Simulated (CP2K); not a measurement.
# GFN2-xTB run of GaNH3 (SMILES [NH2][GaH]), part 2 of 2

CP2K 2026.2. Earlier steps stand in the parts before.

### 3 The singlet cation

qs.inp reads:

```
&FORCE_EVAL
 METHOD Quickstep
 &DFT
  CHARGE 1
  &QS
   METHOD XTB
   EPS_DEFAULT 1.0E-10
   &XTB
    GFN_TYPE TBLITE
    &TBLITE
     METHOD GFN2
    &END
    CHECK_ATOMIC_CHARGES F
   &END
  &END
  &POISSON
   PERIODIC NONE
   POISSON_SOLVER ANALYTIC
  &END
  &SCF
   SCF_GUESS ATOMIC
   EPS_SCF 1.0E-07
   MAX_SCF 150
   ADDED_MOS 4
   &DIAGONALIZATION
    ALGORITHM STANDARD
   &END
   &MIXING
    METHOD DIRECT_P_MIXING
    ALPHA 0.4
   &END
   &SMEAR ON
    METHOD FERMI_DIRAC
    ELECTRONIC_TEMPERATURE [K] 300
   &END
  &END
  &PRINT
   &MOMENTS
    PERIODIC F
    REFERENCE COM
    MAX_MOMENT 1
   &END
   &MO ON
    ENERGIES T
    OCCUPATION_NUMBERS T
    NDIGITS 6
    &EACH
     QS_SCF 0
    &END
    ADD_LAST NUMERIC
   &END
   &HIRSHFELD OFF
   &END
  &END
 &END
 &SUBSYS
  &CELL
   ABC 13.8 15.7 13.2
   PERIODIC NONE
  &END
  &COORD
   N      6.753750     6.901700     6.711250
   Ga     7.781150     8.368600     7.063550
   H      6.018850     6.884400     6.021450
   H      6.850450     6.016400     7.178550
   H      7.473850     9.683600     6.216450
  &END
 &END
&END

&GLOBAL
 PROJECT qs
 RUN_TYPE ENERGY
 PRINT_LEVEL MEDIUM
&END
```

Launch:

```bash
$ OMP_NUM_THREADS=1 cp2k.psmp qs.inp > qs.out
```

What it wrote:

```text
CP2K| version string:                                       CP2K version 2026.2
 CP2K| Input file name                                                    qs.inp

 GLOBAL| Basis set file name                                           BASIS_SET
 GLOBAL| Potential file name                                           POTENTIAL
 GLOBAL| Coordinate file name                                      __STD_INPUT__
 GLOBAL| Method name                                                        CP2K
 GLOBAL| Project name                                                         qs
 GLOBAL| Run type                                                         ENERGY
 GLOBAL| FFT library                                                       FFTW3
 GLOBAL| Diagonalization library                                       ScaLAPACK
 GLOBAL| Global print level                                               MEDIUM
 GLOBAL| Total number of message passing processes                             1
 GLOBAL| Number of threads for this process                                    1
 GLOBAL| CPU model name                                                  UNKNOWN

 CELL| Volume [angstrom^3]:                                          2859.912000
 CELL| Vector a [angstrom]:      13.800     0.000     0.000   |a| =    13.800000
 CELL| Vector b [angstrom]:       0.000    15.700     0.000   |b| =    15.700000
 CELL| Vector c [angstrom]:       0.000     0.000    13.200   |c| =    13.200000
 CELL| Angle (b,c), alpha [degree]:                                    90.000000
 CELL| Angle (a,c), beta  [degree]:                                    90.000000
 CELL| Angle (a,b), gamma [degree]:                                    90.000000
 CELL| Numerically orthorhombic:                                             YES
 CELL| Periodicity                                                          NONE

 GENERATE|  Preliminary Number of Bonds generated:                             0
 GENERATE|  Achieved consistency in connectivity generation.

                  #####   #####        #     #   #     #       #
                 #     # #     #      #    ##### #     #   # #####  ####
                 #     # #           #       #   ###   #       #   #    #
                 #     #  #####     #        #   #  #  #   #   #   ######
                 #   # #       #   #         #   #   # #   #   #   #
                 #    #  #     #  #          #   #  #  # # #   #    #   #
                  #### #  #####  #           #   ###   ##  #   #     ###

                                   GFN2-xTB
                                 Version 0.0
                            Johann V. Pototschnig

 xTB| Parameter file                                             xTB1_parameters
 xTB| Basis expansion STO-NG                                                   6
 xTB| Basis expansion STO-NG for Hydrogen                                      4
 xTB| Repulsive pair potential accuracy                               0.1000E-09
 xTB| Repulsive enhancement factor                                      0.000000
 xTB| Halogen interaction potential                                            T
 xTB| Halogen interaction potential cutoff radius                         20.000
 xTB| Nonbonded interactions                                                   F
 xTB| vdW potential type:                                              DFTD3(BJ)
 xTB| D3 Dispersion: Parameter                                         dftd3.dat
 xTB| Huckel constants ks kp kd                        1.850     2.250     2.000
 xTB| Huckel constants ksp k2sh                                  2.080     2.850
 xTB| Mataga-Nishimoto exponent                                            2.000
 xTB| Repulsion potential exponent                                         1.500
 xTB| Coordination number scaling kcn(s) kcn(p) kc     0.006    -0.003    -0.005
 xTB| Electronegativity scaling                                           -0.007
 xTB| Halogen potential scaling kxr kx2                          1.300     0.440
 xTB| SCC mixer:                                                       AUTO
 xTB| tblite accuracy:                                                 1.000E+00
 xTB| tblite SCC mixer damping:                                            0.400
 xTB| tblite SCC mixer iterations:                                           250
 xTB| tblite SCC mixer memory:                                               250
 xTB| tblite SCC mixer solver:                                         GVD
 xTB| tblite SCC mixer omega0:                                         1.000E-02
 xTB| tblite SCC mixer min weight:                                     1.000E+00
 xTB| tblite SCC mixer max weight:                                     1.000E+05
 xTB| tblite SCC mixer weight factor:                                  1.000E-02

 ATOMIC KIND INFORMATION

  1. Atomic kind: N                                     Number of atoms:       1

     Orbital Basis Set                                                 N _STO-4G

       Number of orbital shell sets:                                           2
       Number of orbital shells:                                               2
       Number of primitive Cartesian functions:                                8
       Number of Cartesian basis functions:                                    4
       Number of spherical basis functions:                                    4
       Norm type:                                                              3

     AE Potential information for                                       Nitrogen
       Gaussian exponent of the core charge distribution:               3.555556
       Electronic configuration (s p d ...):                       2   3   0   0

  2. Atomic kind: Ga                                    Number of atoms:       1

     Orbital Basis Set                                                 Ga_STO-4G

       Number of orbital shell sets:                                           3
       Number of orbital shells:                                               3
       Number of primitive Cartesian functions:                               11
       Number of Cartesian basis functions:                                   10
       Number of spherical basis functions:                                    9
       Norm type:                                                              3

     AE Potential information for                                        Gallium
       Gaussian exponent of the core charge distribution:               1.259763
       Electronic configuration (s p d ...):                       2   1   0   0

  3. Atomic kind: H                                     Number of atoms:       3

     Orbital Basis Set                                                 H _STO-3G

       Number of orbital shell sets:                                           1
       Number of orbital shells:                                               1
       Number of primitive Cartesian functions:                                3
       Number of Cartesian basis functions:                                    1
       Number of spherical basis functions:                                    1
       Norm type:                                                              3

     AE Potential information for                                       Hydrogen
       Gaussian exponent of the core charge distribution:              12.500000
       Electronic configuration (s p d ...):                       1   0   0   0

 MOLECULE KIND INFORMATION

 All atoms are their own molecule, skipping detailed information

 TOTAL NUMBERS AND MAXIMUM NUMBERS

  Total number of            - Atomic kinds:                                   3
                             - Atoms:                                          5
                             - Shell sets:                                     8
                             - Shells:                                         8
                             - Primitive Cartesian functions:                 28
                             - Cartesian basis functions:                     17
                             - Spherical basis functions:                     16

  Maximum angular momentum of the orbital basis functions:                     2

 MODULE QUICKSTEP: ATOMIC COORDINATES IN ANGSTROM

   Atom Kind Element         X             Y             Z       Z(eff)     Mass
      1    1 N     7      6.753750      6.901700      6.711250   5.0000  14.0067
      2    2 Ga   31      7.781150      8.368600      7.063550   3.0000  69.7230
      3    3 H     1      6.018850      6.884400      6.021450   1.0000   1.0079
      4    3 H     1      6.850450      6.016400      7.178550   1.0000   1.0079
      5    3 H     1      7.473850      9.683600      6.216450   1.0000   1.0079

 SCF PARAMETERS         Density guess:                                    ATOMIC
                        --------------------------------------------------------
                        max_scf:                                             150
                        max_scf_history:                                       0
                        max_diis:                                              4
                        --------------------------------------------------------
                        eps_scf:                                        1.00E-07
                        eps_scf_history:                                0.00E+00
                        eps_diis:                                       1.00E-01
                        eps_eigval:                                     1.00E-05
                        --------------------------------------------------------
                        level_shift [a.u.]:                             0.000000
                        added MOs                                        11    0
                        --------------------------------------------------------
                        Mixing method:                           DIRECT_P_MIXING
                        --------------------------------------------------------
                        Smear method:                                FERMI_DIRAC
                        Electronic temperature [K]:                        300.0
                        Electronic temperature [a.u.]:                  9.50E-04
                        Accuracy threshold:                             1.00E-10
                        --------------------------------------------------------
                        No outer SCF

 PW_GRID| Information for grid number                                          1
 PW_GRID| Cutoff [a.u.]                                                      1.0
 PW_GRID| spherical cutoff:                                                   NO
 PW_GRID|   Bounds   1             -6       5                Points:          12
 PW_GRID|   Bounds   2             -7       7                Points:          15
 PW_GRID|   Bounds   3             -6       5                Points:          12
 PW_GRID| Volume element (a.u.^3)   8.935         Volume (a.u.^3)     19299.6431
 PW_GRID| Grid span                                                    FULLSPACE

 POISSON| Solver                                                        ANALYTIC
 POISSON| Periodicity                                                       NONE

 Extrapolation method: initial_guess

 Number of electrons:                                                         10
 Number of occupied orbitals:                                                  5
 Number of molecular orbitals:                                                16

 Number of orbital functions:                                                 16
 Number of independent orbital functions:                                     16

 SCF WAVEFUNCTION OPTIMIZATION

  Step     Update method      Time    Convergence         Total energy    Change
  ------------------------------------------------------------------------------
     1 TBLite/Diag 0.40E+00    0.0     1.49477239        -3.9613733062 -3.96E+00
     2 TBLite/Diag 0.40E+00    0.0     1.19485113        -4.8494646148 -8.88E-01
     3 TBLite/Diag 0.40E+00    0.0     0.30841825        -5.0719096832 -2.22E-01
     4 TBLite/Diag 0.40E+00    0.0     0.17953881        -5.1364167858 -6.45E-02
     5 TBLite/Diag 0.40E+00    0.0     0.01303938        -5.1378426714 -1.43E-03
     6 TBLite/Diag 0.40E+00    0.0     0.07988510        -5.1388236069 -9.81E-04
     7 TBLite/Diag 0.40E+00    0.0     0.03528784        -5.1417453478 -2.92E-03
     8 TBLite/Diag 0.40E+00    0.0     0.02372838        -5.1418090236 -6.37E-05
     9 TBLite/Diag 0.40E+00    0.0     0.00755683        -5.1418708417 -6.18E-05
    10 TBLite/Diag 0.40E+00    0.0     0.00124617        -5.1418719864 -1.14E-06
    11 TBLite/Diag 0.40E+00    0.0     0.00010116        -5.1418720684 -8.20E-08
    12 TBLite/Diag 0.40E+00    0.0     0.00014609        -5.1418721261 -5.77E-08
    13 TBLite/Diag 0.40E+00    0.0     0.00001300        -5.1418721265 -4.10E-10
    14 TBLite/Diag 0.40E+00    0.0     0.00001569        -5.1418721266 -1.27E-10
    15 TBLite/Diag 0.40E+00    0.0     0.00000466        -5.1418721266 -1.61E-11
    16 TBLite/Diag 0.40E+00    0.0     0.00000055        -5.1418721266 -2.13E-13
    17 TBLite/Diag 0.40E+00    0.0     0.00000009        -5.1418721266 -4.44E-15

  *** SCF run converged in    17 steps ***

  Core Hamiltonian energy:                                     -5.32319587770055
  Repulsive potential energy:                                   0.04889970314739
  Electrostatic energy:                                         0.13345957822381
  Self-consistent dispersion energy:                           -0.00103553826029
  Non-self consistent dispersion energy:                        0.00000000810128
  Correction for halogen bonding:                               0.00000000000000
  Electronic entropic energy:                                  -0.00000000011881
  Fermi energy:                                                -0.59311635898952

  Total energy:                                                -5.14187212660716
  Total energy (extrapolated to T->0):                         -5.14187212654776

 MULLIKEN POPULATION ANALYSIS

  # Atom   Element   Kind        Atomic population                    Net charge
       1     N          1                 5.351515                     -0.351515
       2     Ga         2                 2.396663                      0.603337
       3     H          3                 0.727008                      0.272992
       4     H          3                 0.722964                      0.277036
       5     H          3                 0.801850                      0.198150
 # Total charge                          10.000000                      1.000000

 TB_DIPOLE| Dipole type                                             non-periodic
 TB_DIPOLE| Ref. Point [Bohr]      14.32490531      15.31144638      13.20173324
 TB_DIPOLE| Moment [a.u.]          -0.44964144      -0.02736814      -0.41412725
 TB_DIPOLE| Moment [Debye]         -1.14287443      -0.06956287      -1.05260639
 TB_DIPOLE| Derivative [a.u.]       0.00000000       0.00000000       0.00000000

 MO| EIGENVALUES AND OCCUPATION NUMBERS
 MO|
 MO|  Index      Eigenvalue [a.u.]        Eigenvalue [eV]             Occupation
 MO|      1              -0.827548             -22.518726               2.000000
 MO|      2              -0.784458             -21.346182               2.000000
 MO|      3              -0.723904             -19.698427               2.000000
 MO|      4              -0.673622             -18.330174               2.000000
 MO|      5              -0.612442             -16.665385               2.000000
 MO|      6              -0.573791             -15.613649               0.000000
 MO|      7              -0.390220             -10.618432               0.000000
 MO|      8              -0.322489              -8.775358               0.000000
 MO|      9              -0.315341              -8.580873               0.000000
 MO|     10              -0.270243              -7.353674               0.000000
 MO|     11              -0.202106              -5.499580               0.000000
 MO|     12              -0.181512              -4.939182               0.000000
 MO|     13              -0.119788              -3.259591               0.000000
 MO|     14               0.034735               0.945180               0.000000
 MO|     15               0.386432              10.515353               0.000000
 MO|     16               0.794586              21.621781               0.000000
 MO| Sum:                                                              10.000000
 MO| E(Fermi):           -0.593116 a.u.        -16.139517 eV

 ENERGY| Total FORCE_EVAL ( QS ) energy [hartree]             -5.141872126607161

 MEMORY| Estimated peak process memory [MiB]                                 139

 -------------------------------------------------------------------------------
 ----                             MULTIGRID INFO                            ----
 -------------------------------------------------------------------------------
 total grid count     :           506              cutoff [a.u.]            1.00

 -------------------------------------------------------------------------------
 -                                                                             -
 -                                T I M I N G                                  -
 -                                                                             -
 -------------------------------------------------------------------------------
 SUBROUTINE                       CALLS  ASD         SELF TIME        TOTAL TIME
                                MAXIMUM       AVERAGE  MAXIMUM  AVERAGE  MAXIMUM
 CP2K                                 1  1.0    0.003    0.003    0.035    0.035
 qs_energies                          1  2.0    0.000    0.000    0.028    0.028
 scf_env_do_scf                       1  3.0    0.000    0.000    0.025    0.025
 scf_env_do_scf_inner_loop           17  4.0    0.003    0.003    0.025    0.025
 qs_scf_new_mos                      17  5.0    0.000    0.000    0.017    0.017
 calculate_dm_sparse                 18  6.0    0.000    0.000    0.011    0.011
 cp_dbcsr_plus_fm_fm_t               18  7.0    0.000    0.000    0.011    0.011
 dbcsr_multiply_generic              18  8.0    0.001    0.001    0.008    0.008
 make_m2s                            36  9.0    0.000    0.000    0.004    0.004
 copy_dbcsr_to_fm                    35  6.4    0.000    0.000    0.004    0.004
 qs_init_subsys                       1  2.0    0.001    0.001    0.003    0.003
 qs_diis_b_step                      16  6.0    0.000    0.000    0.003    0.003
 qs_ks_update_qs_env                 17  5.0    0.000    0.000    0.003    0.003
 dbcsr_complete_redistribute         71  8.2    0.001    0.001    0.003    0.003
 rebuild_ks_matrix                   17  6.0    0.000    0.000    0.003    0.003
 -------------------------------------------------------------------------------

 -------------------------------------------------------------------------------
```

Run time: 0.28 s. Hardware: 1 thread of Arm Neoverse V1, shared host.

### 4 Results

The summary covers parts 1 to 2.

Level: GFN2-xTB.

| quantity | value |
| --- | --- |
| doublet GaNH3: total energy | -5.59411 Eh |
| doublet GaNH3: dipole moment (from atomic charges alone) | 0.68 D |
| doublet GaNH3: HOMO energy (highest over α and β) | -9.01 eV |
| doublet GaNH3: LUMO energy (lowest over α and β) | -8.43 eV |
| doublet GaNH3: dispersion energy | -3.76 kJ/mol |
| singlet cation: total energy | -5.14187 Eh |
| singlet cation: HOMO energy | -16.67 eV |
| singlet cation: LUMO energy | -15.61 eV |
| singlet cation: HOMO–LUMO gap | 1.05 eV |
| singlet cation: dispersion energy | -2.72 kJ/mol |
| vertical ionisation energy (to the singlet cation) | 12.306 eV |

In words: Removing an electron at fixed nuclei costs 12.31 eV (1187 kJ/mol). Only the singlet of the ionised species was computed; a triplet could lie lower. xTB total energies overstate such differences by several eV unless an empirical shift is taken off; none is applied here. The dipole (doublet GaNH3) comes from point charges on the atoms alone, without atomic dipoles, so it is partial.
